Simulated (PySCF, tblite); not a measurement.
**C₅H₁₀F₂Ge: geometry, infrared bands and NMR shifts**

Aim: predict the infrared bands and NMR shifts of C₅H₁₀F₂Ge (`CC(C)/C=[C](\F)[GeH2][F]`).

Programs: tblite 0.8.0 and PySCF 2.14.0, with density-fitted response routines of our own. Each step states its level of theory. These are calculated values for one molecule in the gas phase, unless marked as measured. Atoms count from 0, in the outputs and in this text.

## 1. Starting geometry

18 atoms, charge 0, multiplicity 1; geometry from: force field or distance geometry start.

Bonds of the start (Å): C0–C1 1.52, C1–C2 1.52, C1–C3 1.52, C3–C4 1.35, C4–F5 1.35, C4–Ge6 1.93, Ge6–F7 1.75, C0–H8 1.11, C0–H9 1.10, C0–H10 1.12, C1–H11 1.13, C2–H12 1.13, C2–H13 1.12, C2–H14 1.11, C3–H15 1.07, Ge6–H16 1.56, Ge6–H17 1.56.

## 2. Relaxing the molecule with GFN2-xTB

What the job is given:

```
{"job": {"kind": "relax", "xc": "GFN2-xTB", "basis": "xTB"}, "charge": 0, "multiplicity": 1}
C     -1.872600    -1.094900    -0.919600
C     -1.090800    -0.307200     0.123800
C     -1.669800     1.086500     0.319900
C      0.369200    -0.215800    -0.273900
C      1.329300     0.092300     0.621200
F      1.026700     0.347600     1.913100
Ge     3.167700     0.186400     0.045700
F      3.340700     1.407200    -1.198800
H     -1.845000    -0.576500    -1.900300
H     -1.461500    -2.113500    -1.033200
H     -2.943800    -1.195000    -0.602300
H     -1.171000    -0.868000     1.097400
H     -2.752200     1.019300     0.623800
H     -1.603600     1.670600    -0.630900
H     -1.141600     1.648500     1.117600
H      0.648500    -0.440500    -1.280500
H      4.062300     0.560500     1.262200
H      3.598600    -1.201300    -0.510000
```

Started as:

```bash
$ OMP_NUM_THREADS=1 python probes_run.py task.json out
```

This one command runs all jobs of the session in turn.

The log of the run:

```text
step      E/eV     max force
  0    -740.21602    1.883
  1    -740.34931    1.545
  2    -740.40768    0.642
  3    -740.43470    0.469
  4    -740.45278    0.412
  5    -740.46673    0.314
  6    -740.48230    0.314
  7    -740.48967    0.191
  8    -740.49468    0.200
  9    -740.49785    0.140
 10    -740.50016    0.132
 11    -740.50196    0.126
 12    -740.50340    0.094
 13    -740.50452    0.083
 14    -740.50543    0.073
 15    -740.50627    0.088
 16    -740.50722    0.108
 17    -740.50831    0.110
 18    -740.50937    0.093
 19    -740.51022    0.072
 20    -740.51085    0.061
 21    -740.51132    0.052
 22    -740.51175    0.050
 23    -740.51220    0.073
 24    -740.51275    0.089
 25    -740.51334    0.083
 26    -740.51387    0.057
 27    -740.51430    0.052
 28    -740.51470    0.070
 29    -740.51516    0.086
 30    -740.51566    0.078
 31    -740.51614    0.048
 32    -740.51658    0.051
 33    -740.51708    0.058
 34    -740.51768    0.076
 35    -740.51834    0.070
 36    -740.51900    0.055
 37    -740.51966    0.061
 38    -740.52042    0.091
 39    -740.52133    0.116
 40    -740.52228    0.115
 41    -740.52320    0.097
 42    -740.52417    0.087
 43    -740.52533    0.104
 44    -740.52672    0.128
 45    -740.52813    0.122
 46    -740.52925    0.083
 47    -740.53002    0.057
 48    -740.53063    0.056
 49    -740.53116    0.063
 50    -740.53140    0.055
 51    -740.53175    0.050
 52    -740.53190    0.036
 53    -740.53216    0.042
 54    -740.53232    0.049
 55    -740.53263    0.045
 56    -740.53289    0.035
 57    -740.53319    0.038
 58    -740.53350    0.046
 59    -740.53386    0.050
 60    -740.53421    0.042
 61    -740.53458    0.050
 62    -740.53501    0.056
 63    -740.53561    0.073
 64    -740.53643    0.079
 65    -740.53751    0.090
 66    -740.53844    0.162
 67    -740.53999    0.108
 68    -740.54149    0.094
 69    -740.54411    0.134
 70    -740.54473    0.076
 71    -740.54564    0.077
 72    -740.54746    0.177
 73    -740.54873    0.104
 74    -740.55074    0.102
 75    -740.55237    0.100
 76    -740.55342    0.094
 77    -740.55470    0.114
 78    -740.55592    0.147
 79    -740.55623    0.208
 80    -740.55740    0.085
 81    -740.55780    0.044
 82    -740.55823    0.033
 83    -740.55851    0.051
 84    -740.55880    0.056
 85    -740.55929    0.059
 86    -740.55996    0.055
 87    -740.56070    0.061
 88    -740.56130    0.052
 89    -740.56170    0.054
 90    -740.56193    0.043
 91    -740.56208    0.030
 92    -740.56226    0.035
 93    -740.56251    0.049
 94    -740.56285    0.055
 95    -740.56326    0.062
 96    -740.56369    0.060
 97    -740.56402    0.040
 98    -740.56432    0.045
 99    -740.56464    0.043
100    -740.56506    0.062
101    -740.56538    0.047
102    -740.56559    0.025
103    -740.56572    0.024
104    -740.56584    0.030
105    -740.56595    0.026
106    -740.56603    0.021
107    -740.56608    0.018
108    -740.56614    0.026
109    -740.56623    0.034
110    -740.56634    0.031
111    -740.56643    0.019
112    -740.56650    0.017
113    -740.56655    0.019
114    -740.56662    0.021
115    -740.56668    0.021
116    -740.56673    0.014
117    -740.56676    0.014
118    -740.56678    0.012
119    -740.56681    0.010
120    -740.56683    0.010
121    -740.56684    0.010
122    -740.56686    0.012
123    -740.56690    0.016
124    -740.56695    0.019
125    -740.56703    0.021
126    -740.56711    0.019
127    -740.56719    0.022
128    -740.56726    0.017
129    -740.56732    0.014
130    -740.56737    0.014
131    -740.56741    0.014
132    -740.56745    0.015
133    -740.56748    0.013
134    -740.56753    0.014
135    -740.56759    0.019
136    -740.56764    0.021
137    -740.56769    0.014
138    -740.56772    0.009
```

Step by step: (not every step is listed)

```csv
step,energy from step 0 (eV),largest force (eV/Å)
0,0.0000,1.8825
1,-0.1333,1.5445
2,-0.1917,0.6422
3,-0.2187,0.4692
4,-0.2368,0.4124
5,-0.2507,0.3140
6,-0.2663,0.3136
7,-0.2737,0.1909
8,-0.2787,0.2003
20,-0.2948,0.0613
32,-0.3006,0.0510
44,-0.3107,0.1284
56,-0.3169,0.0351
68,-0.3255,0.0941
80,-0.3414,0.0851
92,-0.3462,0.0349
104,-0.3498,0.0304
116,-0.3507,0.0145
128,-0.3512,0.0170
133,-0.3515,0.0134
134,-0.3515,0.0143
135,-0.3516,0.0186
136,-0.3516,0.0210
137,-0.3517,0.0143
138,-0.3517,0.0092
```

Close pairs (by a distance rule), those that changed most:

```csv
bond,before (Å),after (Å),change (Å)
Ge6–H16,1.556,1.503,-0.052
Ge6–H17,1.556,1.504,-0.052
C2–H12,1.126,1.087,-0.039
C0–H10,1.122,1.087,-0.034
C1–H11,1.126,1.094,-0.032
C2–H13,1.118,1.088,-0.030
C4–Ge6,1.929,1.955,+0.027
C3–C4,1.348,1.325,-0.023
```

The end geometry stands in the next job.

## 3. Harmonic vibrations with GFN2-xTB

What the job is given:

```
{"job": {"kind": "ir", "xc": "GFN2-xTB", "basis": "xTB"}, "charge": 0, "multiplicity": 1}
C     -1.743118    -1.116623    -0.789476
C     -1.126421    -0.127940     0.204019
C     -1.879721     1.202357     0.174949
C      0.310357     0.095847    -0.152817
C      1.362796    -0.271693     0.563423
F      1.196196    -0.910095     1.756352
Ge     3.246289    -0.012846     0.106035
F      3.164569     1.033429    -1.291875
H     -1.701299    -0.715017    -1.799756
H     -1.207232    -2.063082    -0.771135
H     -2.782977    -1.303300    -0.532103
H     -1.184430    -0.552328     1.210892
H     -2.925694     1.046691     0.427926
H     -1.825492     1.646968    -0.816367
H     -1.451316     1.899552     0.891054
H      0.508653     0.597246    -1.090633
H      4.051884     0.775479     1.100646
H      3.978197    -1.218328    -0.416120
```

The log of the run:

```text
mode    cm-1     km/mol
  1      24.6      4.22
  2      41.1      3.90
  3      79.4      1.88
  4      84.1      1.40
  5     171.1     12.49
  6     200.4      0.02
  7     231.0      6.12
  8     232.8      0.18
  9     275.5     10.48
 10     289.7      7.01
 11     373.4      8.81
 12     430.7      2.01
 13     466.9     76.86
 14     482.4    124.82
 15     523.3     21.10
 16     555.9      0.70
 17     649.4    151.39
 18     729.3     19.60
 19     784.9    283.37
 20     846.7      2.45
 21     886.1      9.13
 22     950.1      2.40
 23     974.8     16.68
 24     985.6      0.88
 25    1011.2    103.99
 26    1128.9      4.78
 27    1163.6     20.13
 28    1185.9      3.69
 29    1240.0      6.18
 30    1302.4      2.49
 31    1330.7      7.06
 32    1402.5      4.14
 33    1416.2      1.23
 34    1490.8      1.62
 35    1493.0      0.53
 36    1499.6      4.36
 37    1504.1      4.91
 38    1674.3     30.06
 39    1930.0    238.04
 40    1983.1    491.10
 41    2955.6     20.75
 42    3030.6      5.56
 43    3034.2     11.19
 44    3035.9     58.86
 45    3038.7     24.58
 46    3041.1     56.44
 47    3043.5     29.50
 48    3060.8     20.04
```

The strongest bands and the atoms that carry them (share of the mass-weighted mode):

```csv
cm⁻¹,km/mol,atoms
467,76.9,"H17 29 %, H16 28 %, C3 14 %"
482,124.8,"F7 78 %, Ge6 21 %"
649,151.4,"H17 50 %, H16 43 %"
785,283.4,"H16 49 %, H17 48 %"
1011,104.0,"C4 47 %, F5 27 %, H15 14 %"
1930,238.0,"H17 54 %, H16 45 %"
1983,491.1,"H16 53 %, H17 45 %"
3036,58.9,"H13 54 %, H8 25 %"
```

## 4. Shielding tensors: PBE0/pcSseg-1

Same as in step 3 but for these lines:

```diff
@@ -1,2 +1,2 @@
-{"job": {"kind": "ir", "xc": "GFN2-xTB", "basis": "xTB"}, "charge": 0, "multiplicity": 1}
+{"job": {"kind": "nmr", "xc": "PBE0", "basis": "pcSseg-1"}, "charge": 0, "multiplicity": 1}
 C     -1.743118    -1.116623    -0.789476
```

Level: GIAO PBE0/pcSseg-1 NMR shielding, non-relativistic, gas phase.

The log of the run:

```text
coarse grid: 68640 points
cycle   1  E = -2472.1409196063  dE =  7.059e-02  |g| = 1.156e+00  |ddm| = 3.801e+00
cycle   2  E = -2471.9156340083  dE =  2.253e-01  |g| = 1.631e+00  |ddm| = 1.655e+00
cycle   3  E = -2472.2861709133  dE = -3.705e-01  |g| = 2.538e-01  |ddm| = 1.154e+00
cycle   4  E = -2472.2962529931  dE = -1.008e-02  |g| = 7.866e-02  |ddm| = 2.165e-01
cycle   5  E = -2472.2970707131  dE = -8.177e-04  |g| = 2.550e-02  |ddm| = 6.637e-02
cycle   6  E = -2472.2971947807  dE = -1.241e-04  |g| = 6.425e-03  |ddm| = 2.502e-02
cycle   7  E = -2472.2972038011  dE = -9.020e-06  |g| = 1.026e-03  |ddm| = 6.645e-03
final grid: 146008 points
cycle   8  E = -2472.2972632806  dE =  7.588e-08  |g| = 1.424e-03  |ddm| = 2.808e-03
cycle   9  E = -2472.2972628142  dE =  4.664e-07  |g| = 2.134e-03  |ddm| = 2.501e-03
cycle  10  E = -2472.2972636537  dE = -8.395e-07  |g| = 1.641e-04  |ddm| = 1.499e-03
cycle  11  E = -2472.2972636595  dE = -5.833e-09  |g| = 3.388e-05  |ddm| = 1.398e-04
cycle  12  E = -2472.2972636598  dE = -2.401e-10  |g| = 1.091e-05  |ddm| = 3.824e-05
converged SCF energy = -2472.2972636598

GIAO shielding tensors (ppm)
atom      isotropic    diamagn.    paramagn.     s11        s22        s33       span
  0 C      161.430     247.581     -86.151    144.604    153.570    186.114     41.509
  1 C      158.559     244.766     -86.207    141.783    160.206    173.688     31.904
  2 C      162.211     247.536     -85.325    148.451    151.932    186.251     37.800
  3 C       45.404     260.671    -215.267    -84.017     80.182    140.047    224.064
  4 C       22.775     252.010    -229.235    -53.802     58.845     63.282    117.084
  5 F      299.044     478.164    -179.120    193.299    284.930    418.902    225.602
  6 Ge    1357.454    2752.741   -1395.287   1229.446   1330.718   1512.198    282.752
  7 F      434.399     477.933     -43.534    396.618    424.078    482.500     85.882
  8 H       30.831      30.799       0.032     27.671     29.037     35.786      8.115
  9 H       30.558      30.564      -0.006     25.987     28.869     36.819     10.832
 10 H       30.490      29.853       0.637     26.397     27.727     37.345     10.948
 11 H       28.574      32.914      -4.340     25.072     27.667     32.984      7.912
 12 H       30.519      29.814       0.705     26.352     27.860     37.346     10.994
 13 H       30.848      30.803       0.045     27.603     29.100     35.841      8.237
 14 H       30.530      30.455       0.075     26.042     28.556     36.991     10.949
 15 H       26.072      35.167      -9.095     21.943     23.980     32.291     10.348
 16 H       26.151      26.882      -0.730     19.997     21.146     37.311     17.314
 17 H       26.099      26.963      -0.864     20.047     21.027     37.224     17.177
```

It took 62 s on 1 thread of Arm Neoverse N1, shared host; peak memory 0.88 GiB.

The references, computed at this level on geometries of the same kind, shield at (ppm): ¹H TMS 31.72, ¹³C TMS 186.9, ¹⁹F CFCl3 170.9, ⁷³Ge GeMe4 1331. Their shielding less the atom's gives the shift. The references are single molecules in the gas phase, so shifts against H2O, NH3, PH3, H3PO4 or CFCl3 are not on the usual liquid scales and can be off by tens of ppm. Atoms listed in one row are averaged.

```csv
atoms,environment,σ (ppm),δ (ppm)
C4,fully substituted alkene carbon,22.8,164.2
C3,alkene CH,45.4,141.5
C1,allylic sp3 CH,158.6,28.4
"C0, C2",methyl carbon,161.8,25.1
H15,hydrogen on an alkene CH,26.07,5.65
"H16, H17","hydrogen on a germanium bonded to C, F",26.13,5.59
H11,hydrogen on an allylic sp3 CH,28.57,3.14
"H8, H9, H10, H12, H13, H14",hydrogen on a methyl carbon,30.63,1.09
F5,vinylic fluorine,299.0,-128.1
F7,fluorine bonded to Ge,434.4,-263.5
Ge6,"germanium bonded to C, F, 2 H",1357,-26
```

The run also stored atomic charges by several schemes (e):

```csv
atoms,Mulliken,IAO,Hirshfeld,ESP fit
"C0, C2",-0.21,-0.41,-0.12,-0.63
C1,-0.33,-0.10,-0.02,0.60
C3,-0.17,-0.17,-0.05,-0.35
C4,-0.01,0.00,-0.02,-0.01
F5,-0.29,-0.28,-0.10,-0.16
Ge6,0.83,0.96,0.44,0.57
F7,-0.51,-0.55,-0.26,-0.35
```

Mayer bond orders: C0–C1 1.02, C1–C2 1.02, C1–C3 0.97, C3–C4 1.75, C4–F5 0.88, C4–Ge6 0.86, Ge6–F7 0.77.

## 5. Outcome

| quantity | value |
| --- | --- |
| strongest single infrared mode (GFN2-xTB) | 1983 cm⁻¹, 491 km/mol |
| zero-point energy (GFN2-xTB) | 83.3 kcal/mol |
| ¹³C shifts against TMS (PBE0/pcSseg-1, means over atoms taken as alike) | 164.2, 141.5, 28.4, 25.1 ppm |
| ¹H shifts against TMS (PBE0/pcSseg-1, means over atoms taken as alike) | 5.65, 5.59, 3.14, 1.09 ppm |
| ¹⁹F shifts against CFCl3 (PBE0/pcSseg-1) | -128.1, -263.5 ppm |
| ⁷³Ge shifts against GeMe4 (PBE0/pcSseg-1) | -26 ppm |

In words: Relaxing lowered the energy by 0.352 eV in 138 steps; the close pair that moved most is Ge6–H16, from 1.556 to 1.503 Å. No mode is imaginary among the 48: a minimum at this level. The strongest single mode, at 1983 cm⁻¹, moves mainly H16 and H17. Unscaled tight-binding wavenumbers are off by several per cent, some by more. Its intensities can rank the bands wrongly. H15 (hydrogen on an alkene CH) lies farthest downfield among hydrogen, at 5.65 ppm; olefinic region. At PBE0/pcSseg-1: The largest span, 283 ppm, is at Ge6, where the paramagnetic term is -1395 ppm. Spin-orbit coupling is left out, which matters for shieldings and couplings at and beside the heavy atoms.
